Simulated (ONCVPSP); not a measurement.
# Arsenic: generating and testing an ONCV potential

Do these settings give a usable potential? It is generated, then checked for transferability, scattering, ghosts and hardness.

The numbers are computed with ONCVPSP 4.0.1 (PBE, scalar-relativistic, spin-unpolarised reference atom).

**1. Starting point**

Typed settings, in words:

| Quantity | Value |
| --- | --- |
| element | arsenic (As, Z = 33) |
| type | optimised norm-conserving Vanderbilt (ONCV) |
| frozen core | [Ne] |
| valence charge | 23 |
| reference configuration | 3s2 3p6 3d10 4s2 4p3 |
| partial waves | 3s+4s: rc 1.15 bohr, ncon 4, nbas 7, qcut 8.4 1/bohr, 2 projectors; 3p+4p: rc 1.00 bohr, ncon 3, nbas 6, qcut 11.3 1/bohr, 2 projectors; 3d: rc 1.30 bohr, ncon 4, nbas 8, qcut 10.6 1/bohr, 2 projectors, debl 0.3 Ha |
| local potential | polynomial inside 1.00 bohr (lpopt 5, dvloc0 2 Ha) |
| core correction | Teter function, fcfact 3.25, rcfact 1.4 |

The nodes and maxima of the atom's own shells, from an earlier all-electron run, set the scale for the radii.

All-electron outer shells of the reference configuration (PBE, scalar-relativistic, ld1.x):

```tsv
shell	level (eV)	outermost node (bohr)	outermost maximum (bohr)
2s	-1486.76	0.06	0.17
2p	-1303.65	–	0.14
3s	-190.31	0.25	0.52
3p	-133.68	0.22	0.52
3d	-40.65	–	0.47
4s	-14.49	0.73	1.61
4p	-5.19	0.78	2.00
```

**2. The generation run**

As.dat

```
# ATOM AND REFERENCE CONFIGURATION
# atsym  z   nc   nv     iexc    psfile
  As 33.00    3    5        4      upf
#
#   n    l    f
    1    0    2.00
    2    0    2.00
    2    1    6.00
    3    0    2.00
    3    1    6.00
    3    2   10.00
    4    0    2.00
    4    1    3.00
#
# PSEUDOPOTENTIAL AND OPTIMIZATION
# lmax
    2
#
#   l,   rc,      ep,       ncon, nbas, qcut
    0    1.15    0.00    4    7    8.40
    1    1.00    0.00    3    6   11.30
    2    1.30    0.00    4    8   10.60
#
# LOCAL POTENTIAL
# lloc, lpopt,  rc(5),   dvloc0
    4    5    1.00    2.00
#
# VANDERBILT-KLEINMAN-BYLANDER PROJECTORs
# l, nproj, debl
    0    2    3.10
    1    2    3.90
    2    2    0.30
#
# MODEL CORE CHARGE
# icmod, fcfact, rcfact
    3    3.25    1.40
#
# LOG DERIVATIVE ANALYSIS
# epsh1, epsh2, depsh
   -8.00    5.00    0.04
#
# OUTPUT GRID
# rlmax, drl
    6.00    0.01
#
# TEST CONFIGURATIONS
# ncnf
    4
# nvcnf
#   n    l    f
    5
    3    0    2.00
    3    1    6.00
    3    2   10.00
    4    0    2.00
    4    1    2.00
#
    5
    3    0    2.00
    3    1    6.00
    3    2   10.00
    4    0    2.00
    4    1    1.00
#
    5
    3    0    2.00
    3    1    6.00
    3    2   10.00
    4    0    2.00
    4    1    0.00
#
    5
    3    0    2.00
    3    1    6.00
    3    2    9.00
    4    0    2.00
    4    1    3.00
#
```

Command:

```console
$ oncvpsp.x < As.dat > As.out
```

What the program wrote to As.out (without the consistency checks and plot data):

```text
ONCVPSP  (Optimized Norm-Conservinng Vanderbilt PSeudopotential)
scalar-relativistic version 4.0.1

#   n    l    f        energy (Ha)
    1    0    2.00    -4.3068475E+02
    2    0    2.00    -5.4637418E+01
    2    1    6.00    -4.7908348E+01
    3    0    2.00    -6.9936029E+00
    3    1    6.00    -4.9125576E+00
    3    2   10.00    -1.4936966E+00
    4    0    2.00    -5.3265325E-01
    4    1    3.00    -1.9091332E-01

Reference configufation results
  iterations    23
  all-electron total energy (Ha)   -2.26080651D+03

Begin loop to  construct optimized pseudo wave functions
and semi-local pseudopoentials for all angular momenta

Calculating optimized projector #   1

 for l=   0

    Fraction of norm inside rc  0.980157
    Optimizing pswf for qcut=   8.39 a_B^-1,  ecut=  35.18 Ha
    Residual kinetic energy error=  1.99D-05 Ha

    Energy error per electron        Cutoff
         Ha          eV             Ha
         0.01000     0.27211       19.00
         0.00100     0.02721       23.84
         0.00010     0.00272       27.89
         0.00001     0.00027       78.35

Calculating optimized projector #   2

 for l=   0

    Fraction of norm inside rc  0.104076
    Optimizing pswf for qcut=   8.39 a_B^-1,  ecut=  35.18 Ha
    Residual kinetic energy error=  2.63D-04 Ha

    Energy error per electron        Cutoff
         Ha          eV             Ha
         0.01000     0.27211       15.18
         0.00100     0.02721       20.33
         0.00010     0.00272       62.72
         0.00001     0.00027      124.97

Calculating optimized projector #   1

 for l=   1

    Fraction of norm inside rc  0.926239
    Optimizing pswf for qcut=  11.29 a_B^-1,  ecut=  63.75 Ha
    Residual kinetic energy error=  6.59D-05 Ha

    Energy error per electron        Cutoff
         Ha          eV             Ha
         0.01000     0.27211       45.48
         0.00100     0.02721       54.43
         0.00010     0.00272       62.58
         0.00001     0.00027      129.78

Calculating optimized projector #   2

 for l=   1

    Fraction of norm inside rc  0.030049
    Optimizing pswf for qcut=  11.29 a_B^-1,  ecut=  63.75 Ha
    Residual kinetic energy error=  1.39D-05 Ha

    Energy error per electron        Cutoff
         Ha          eV             Ha
         0.01000     0.27211       34.68
         0.00100     0.02721       46.96
         0.00010     0.00272       56.66
         0.00001     0.00027       65.28

WARNING wellstate: negative energy specified for n= 4 l=  2
WARNING scattering state with energy  0.25000000
WARNING will be used for the first projector

   Wellstate for l =  2  n =  4
     eigenvalue =   0.2500
     asymptotic potential =   0.7500
     half-point radius =  5.8442

Calculating optimized projector #   1

 for l=   2

    Fraction of norm inside rc  0.941597
    Optimizing pswf for qcut=  10.60 a_B^-1,  ecut=  56.17 Ha
    Residual kinetic energy error=  4.81D-04 Ha

    Energy error per electron        Cutoff
         Ha          eV             Ha
         0.01000     0.27211       46.89
         0.00100     0.02721       53.79
         0.00010     0.00272      126.67
         0.00001     0.00027      177.75

Calculating optimized projector #   2

 for l=   2

    Fraction of norm inside rc  0.020216
    Optimizing pswf for qcut=  10.60 a_B^-1,  ecut=  56.17 Ha
    Residual kinetic energy error=  9.81D-05 Ha

    Energy error per electron        Cutoff
         Ha          eV             Ha
         0.01000     0.27211       37.63
         0.00100     0.02721       47.92
         0.00010     0.00272       56.37
         0.00001     0.00027      115.56

Construct Vanderbilt / Kleinmman-Bylander projectors

B matrix Hermiticity error, ll=   0
   1   2    1.3062E-03

  Orthonormal projector coefficients  4.9159E+00 -1.1353E+00

B matrix Hermiticity error, ll=   1
   1   2    6.6521E-04

  Orthonormal projector coefficients -6.4841E+00 -1.4397E+00

B matrix Hermiticity error, ll=   2
   1   2    1.3782E-04

  Orthonormal projector coefficients -1.2348E+01 -4.7783E+00

Model core correction analysis
  based on d2Exc/dn_idn_j

d2excae - all-electron derivatives

   -4.789461D-02   -4.498544D-02   -3.667713D-02   -3.087581D-03
   -1.536763D-03
   -4.498557D-02   -4.389239D-02   -3.629966D-02   -3.513911D-03
   -1.737064D-03
   -3.667743D-02   -3.629983D-02   -3.593891D-02   -5.796840D-03
   -2.811461D-03
   -3.087456D-03   -3.513734D-03   -5.796507D-03   -3.124703D-02
   -2.436467D-02
   -1.536754D-03   -1.737038D-03   -2.811369D-03   -2.436428D-02
   -2.496708D-02

d2excps - pseudofunction derivatives with no core correction

   -6.933092D-02   -4.919306D-02   -3.243493D-02   -5.712722D-03
   -2.193970D-03
   -4.919561D-02   -4.681851D-02   -3.580810D-02   -4.015550D-03
   -2.080863D-03
   -3.243480D-02   -3.580820D-02   -3.639886D-02   -5.074831D-03
   -2.545199D-03
   -5.714807D-03   -4.015447D-03   -5.074507D-03   -3.116414D-02
   -2.426897D-02
   -2.194182D-03   -2.080863D-03   -2.545102D-03   -2.426856D-02
   -2.492786D-02

rms 2nd derivative error    4.719349E-03

rmatch, rhocmatch    0.3112  101.1760

Teter function model core charge with specified parameters

d2excps - pseudofunction derivatives with core correction

   -4.972892D-02   -4.405791D-02   -3.159848D-02   -3.786157D-03
   -1.874298D-03
   -4.405795D-02   -4.409201D-02   -3.522543D-02   -3.550673D-03
   -1.916784D-03
   -3.159851D-02   -3.522547D-02   -3.637806D-02   -4.996603D-03
   -2.504760D-03
   -3.786088D-03   -3.550543D-03   -4.996276D-03   -3.097377D-02
   -2.424018D-02
   -1.874305D-03   -1.916775D-03   -2.504664D-03   -2.423978D-02
   -2.491826D-02

rms 2nd derivative error    1.575598E-03

Pseudoatom total energy -314.863085

Diagnostic tests using Vanderbilt-Kleinman-Bylander pseudopotentials
  1 or more projectors used as specified by nproj input data

   l    rcore       rmatch      e in        delta e   norm test  slope test

   0   1.1536175   1.1886438  -6.9936029   0.0000130   1.0004268   1.0003821
   0   1.1536175   1.1886438  -0.5326533   0.0000094   1.0000419   1.0000314

   1   1.0053292   1.0358531  -4.9125576  -0.0000775   1.0003266   1.0003261
   1   1.0053292   1.0358531  -0.1909133   0.0000210   1.0001196   1.0000978

   2   1.3002338   1.3397117  -1.4936966  -0.0000052   1.0002303   1.0002488
   2   1.3002338   1.3397117   0.2500000   0.0000231   1.0002952   1.0002952

 Testing for bound ghosts
   n   l    E NL Schr. Eq   E Basis Diag.   E Cutoff

   1   0       -6.993590       -6.993589    143.52
   2   0       -0.532644       -0.461512    143.52

   2   1       -4.912635       -4.912563    154.35
   3   1       -0.190892        0.129854    154.35

   3   2       -1.493702       -1.493640    204.58

 Testing for highly-localized positive-energy ghosts
       l    <radius>/rc     E Basis Diag.   E Cutoff

Test configuration 0

   n   l     f        eae           eps        diff
   1   0  2.0000 -430.68474654
   2   0  2.0000  -54.63741766
   2   1  6.0000  -47.90834793
   3   0  2.0000   -6.99360286   -6.99358987    1.30D-05
   3   1  6.0000   -4.91255763   -4.91263517   -7.75D-05
   3   2 10.0000   -1.49369658   -1.49370182   -5.24D-06
   4   0  2.0000   -0.53265325   -0.53264382    9.43D-06
   4   1  3.0000   -0.19091332   -0.19089232    2.10D-05

    Total energies and differences
      AE_ref= -2.26080651D+03  AE_tst= -2.26080651D+03  dif=  0.00D+00
      PS_ref= -3.14863085D+02  PS_tst= -3.14863085D+02  dif=  8.91D-11
      PSP excitation error= -8.91D-11

Test configuration 1

   n   l     f        eae           eps        diff
   1   0  2.0000 -431.04793338
   2   0  2.0000  -54.99773572
   2   1  6.0000  -48.26903610
   3   0  2.0000   -7.35274464   -7.35310700   -3.62D-04
   3   1  6.0000   -5.27167127   -5.27197869   -3.07D-04
   3   2 10.0000   -1.85213267   -1.85221114   -7.85D-05
   4   0  2.0000   -0.85830378   -0.85830403   -2.51D-07
   4   1  2.0000   -0.49022998   -0.49020125    2.87D-05

    Total energies and differences
      AE_ref= -2.26080651D+03  AE_tst= -2.26047028D+03  dif=  3.36D-01
      PS_ref= -3.14863085D+02  PS_tst= -3.14526834D+02  dif=  3.36D-01
      PSP excitation error= -2.31D-05

Test configuration 2

   n   l     f        eae           eps        diff
   1   0  2.0000 -431.48242963
   2   0  2.0000  -55.42607330
   2   1  6.0000  -48.69813149
   3   0  2.0000   -7.77848885   -7.77993593   -1.45D-03
   3   1  6.0000   -5.69728781   -5.69822663   -9.39D-04
   3   2 10.0000   -2.27619489   -2.27644749   -2.53D-04
   4   0  2.0000   -1.22918273   -1.22927336   -9.06D-05
   4   1  1.0000   -0.83306953   -0.83306692    2.61D-06

    Total energies and differences
      AE_ref= -2.26080651D+03  AE_tst= -2.25981179D+03  dif=  9.95D-01
      PS_ref= -3.14863085D+02  PS_tst= -3.13868273D+02  dif=  9.95D-01
      PSP excitation error= -9.64D-05

Test configuration 3

   n   l     f        eae           eps        diff
   1   0  2.0000 -431.97662462
   2   0  2.0000  -55.91023323
   2   1  6.0000  -49.18349980
   3   0  2.0000   -8.25834629   -8.26179770   -3.45D-03
   3   1  6.0000   -6.17686237   -6.17897385   -2.11D-03
   3   2 10.0000   -2.75313011   -2.75373474   -6.05D-04
   4   0  2.0000   -1.63281311   -1.63316370   -3.51D-04

    Total energies and differences
      AE_ref= -2.26080651D+03  AE_tst= -2.25879371D+03  dif=  2.01D+00
      PS_ref= -3.14863085D+02  PS_tst= -3.12849996D+02  dif=  2.01D+00
      PSP excitation error= -2.92D-04

Test configuration 4

   n   l     f        eae           eps        diff
   1   0  2.0000 -431.54171459
   2   0  2.0000  -55.54168771
   2   1  6.0000  -48.80894254
   3   0  2.0000   -7.79203305   -7.76975039    2.23D-02
   3   1  6.0000   -5.70204567   -5.67926153    2.28D-02
   3   2  9.0000   -2.26515239   -2.22082135    4.43D-02
   4   0  2.0000   -0.96122768   -0.96121215    1.55D-05
   4   1  3.0000   -0.55929211   -0.55908013    2.12D-04

    Total energies and differences
      AE_ref= -2.26080651D+03  AE_tst= -2.25893856D+03  dif=  1.87D+00
      PS_ref= -3.14863085D+02  PS_tst= -3.13015147D+02  dif=  1.85D+00
      PSP excitation error=  2.00D-02
```

Run time: 3 s. Hardware: 1 thread of AMD EPYC 9B45, shared host.

The projector energies used in the d channel were -1.494, 0.250 Ha; the program set a typed value aside.

All-electron and pseudo partial waves u(r) = r·R(r), from the program's wave files:

```
r (bohr)    3p AE   3p PS   3d AE   3d PS
   0.065  -0.5785  0.0553  0.0737  0.0057
   0.130  -0.6881  0.2101  0.3183  0.0434
   0.195  -0.2456  0.4373  0.6161  0.1363
   0.260   0.3374  0.6982  0.8728  0.2926
   0.325   0.8287  0.9509  1.0540  0.5029
   0.390   1.1571  1.1591  1.1592  0.7418
   0.455   1.3286  1.2989  1.2007  0.9756
   0.520   1.3781  1.3606  1.1949  1.1702
   0.585   1.3436  1.3481  1.1569  1.2996
   0.650   1.2579  1.2767  1.0988  1.3517
   0.715   1.1449  1.1661  1.0293  1.3281
   0.780   1.0209  1.0364  0.9546  1.2427
   0.845   0.8965  0.9040  0.8785  1.1168
   0.910   0.7780  0.7798  0.8039  0.9738
   0.975   0.6690  0.6688  0.7323  0.8349
   1.040   0.5710  0.5708  0.6648  0.7150
   1.105   0.4845  0.4843  0.6018  0.6199
   1.170   0.4091  0.4089  0.5435  0.5474
   1.235   0.3440  0.3439  0.4901  0.4903
   1.300   0.2883  0.2882  0.4413  0.4412
   1.365   0.2409  0.2409  0.3969  0.3968
   1.430   0.2009  0.2008  0.3567  0.3566
   1.495   0.1672  0.1672  0.3203  0.3203
   1.560   0.1389  0.1389  0.2875  0.2874
   1.625   0.1152  0.1152  0.2579  0.2578
   1.690   0.0954  0.0954  0.2312  0.2311
```

Densities times 4π (e/bohr³); a dash where the program caps the true core:

```
r (bohr)  pseudo valence  true core  model core
   0.065           45.38          –       306.3
   0.195           71.34          –       172.3
   0.325             103      76.88        50.7
   0.455           112.7       5.01       6.254
   0.585           90.89     0.3061      0.1329
   0.715           55.02    0.01855    0.006702
   0.845           26.46   0.001123   0.0002064
   0.975           11.45  6.967e-05   0.0002842
   1.105           5.419   4.42e-06   3.978e-06
   1.235           3.152      3e-07   1.615e-05
   1.365           2.126          0           0
   1.495           1.567          0           0
   1.625           1.218          0           0
```

**3. Transferability, from the output's test configurations**

Energies count from the reference configuration 3s2 3p6 3d10 4s2 4p3; the error is all-electron less pseudo.

| valence configuration | charge | ΔE all-electron (eV) | error AE − PS (meV) |
| --- | --- | --- | --- |
| 3s2 3p6 3d10 4s2 4p2 | +1 | 9.149 | -0.6 |
| 3s2 3p6 3d10 4s2 4p1 | +2 | 27.068 | -2.6 |
| 3s2 3p6 3d10 4s2 4p0 | +3 | 54.771 | -7.9 |
| 3s2 3p6 3d9 4s2 4p3 | +1 | 50.829 | +544 |

**4. Does it scatter like the atom?**

Taken from the files of the generation run. The phase is arctan(r·R′/R) of the radial function R, unwrapped, with energies in Ha. A pole is an energy at which the radial function vanishes at the test radius. The pseudo phase is shifted by a multiple of π to meet the all-electron one at the reference energy. Levels narrower than the energy grid can be missing from the poles. The last column is the largest difference on the grid between −0.5 and +0.5 Ha.

```tsv
channel	radius (bohr)	reference (Ha)	poles AE	poles PS	window around the reference with phases within 0.05 rad (Ha)	largest difference near zero (rad)
s	1.17	-0.53	-6.60	-6.60	the whole range	0.000
p	1.02	-0.19	-3.75	-3.75	the whole range	0.000
d	1.32	-1.49	-1.11	-1.11	the whole range	0.000
```

Phases (rad) along the scan:

| E (Ha) | s AE | s PS | p AE | p PS |
| --- | --- | --- | --- | --- |
| -7.96 | 0.768 | 0.767 | 0.955 | 0.955 |
| -7.24 | -1.036 | -1.036 | 0.742 | 0.743 |
| -6.52 | -1.597 | -1.597 | 0.242 | 0.242 |
| -5.80 | -1.734 | -1.735 | -0.662 | -0.662 |
| -5.08 | -1.811 | -1.811 | -1.220 | -1.220 |
| -4.36 | -1.874 | -1.874 | -1.458 | -1.458 |
| -3.64 | -1.938 | -1.939 | -1.586 | -1.586 |
| -2.92 | -2.015 | -2.016 | -1.672 | -1.672 |
| -2.20 | -2.117 | -2.117 | -1.740 | -1.740 |
| -1.48 | -2.265 | -2.265 | -1.802 | -1.802 |
| -0.76 | -2.497 | -2.497 | -1.864 | -1.864 |
| -0.04 | -2.867 | -2.867 | -1.935 | -1.935 |
| 0.68 | -3.359 | -3.359 | -2.020 | -2.020 |
| 1.40 | -3.797 | -3.799 | -2.133 | -2.132 |
| 2.12 | -4.085 | -4.088 | -2.292 | -2.291 |
| 2.84 | -4.263 | -4.266 | -2.528 | -2.527 |
| 3.56 | -4.378 | -4.382 | -2.876 | -2.874 |
| 4.28 | -4.458 | -4.462 | -3.307 | -3.304 |
| 5.00 | -4.517 | -4.522 | -3.699 | -3.696 |

**5. Convergence and ghost test**

Read off the output, the cutoffs (Ha) at which the residual kinetic energy of the hardest occupied pseudo-wave falls to 1 and 0.1 mHa per electron: 54 Ha and 127 Ha.

The program's own ghost test: no bound ghost flagged; no localised positive-energy state flagged.

Cutoff (Ha) at which the first wave of each channel reaches a given error (Ha per electron):

```
  error     s      p      d
1.0e-02  19.0   45.5   46.9
3.2e-03  21.6   50.3   50.6
1.0e-03  23.8   54.4   53.8
3.2e-04  25.9   58.2   66.2
1.0e-04  27.9   62.6  126.7
3.2e-05  30.7   83.0  143.4
1.0e-05  78.3  129.8  177.7
```

**6. Outcome**

```
                                                quantity                              value
  cutoffs for 1 and 0.1 mHa per electron, occupied waves                   54 Ha and 127 Ha
                                            bound ghosts                         none found
                                          GHOST(+) flags                 none at low energy
                            largest test error (AE − PS)  +544 meV, for 3s2 3p6 3d9 4s2 4p3
largest phase difference near zero energy, channels read                          0.000 rad
 rms error of d²Exc/dn², without and with the model core                  4.72 and 1.58 mHa
                 projector energies reset by the program                d: -1.494, 0.250 Ha
```

**Reading.** The worst unpolarised test, 3s2 3p6 3d9 4s2 4p3, is off by 544 meV on 50.8 eV; by total energies transferability rates as poor. That test lies far up in energy; among those under 40 eV, nearer to bonding, the largest error is 2.6 meV. By its cutoff, 54 Ha for the looser tolerance, it is hard. The program's ghost test flags no bound state. Near zero energy the phases of the channels with partial waves agree within 0.001 rad.
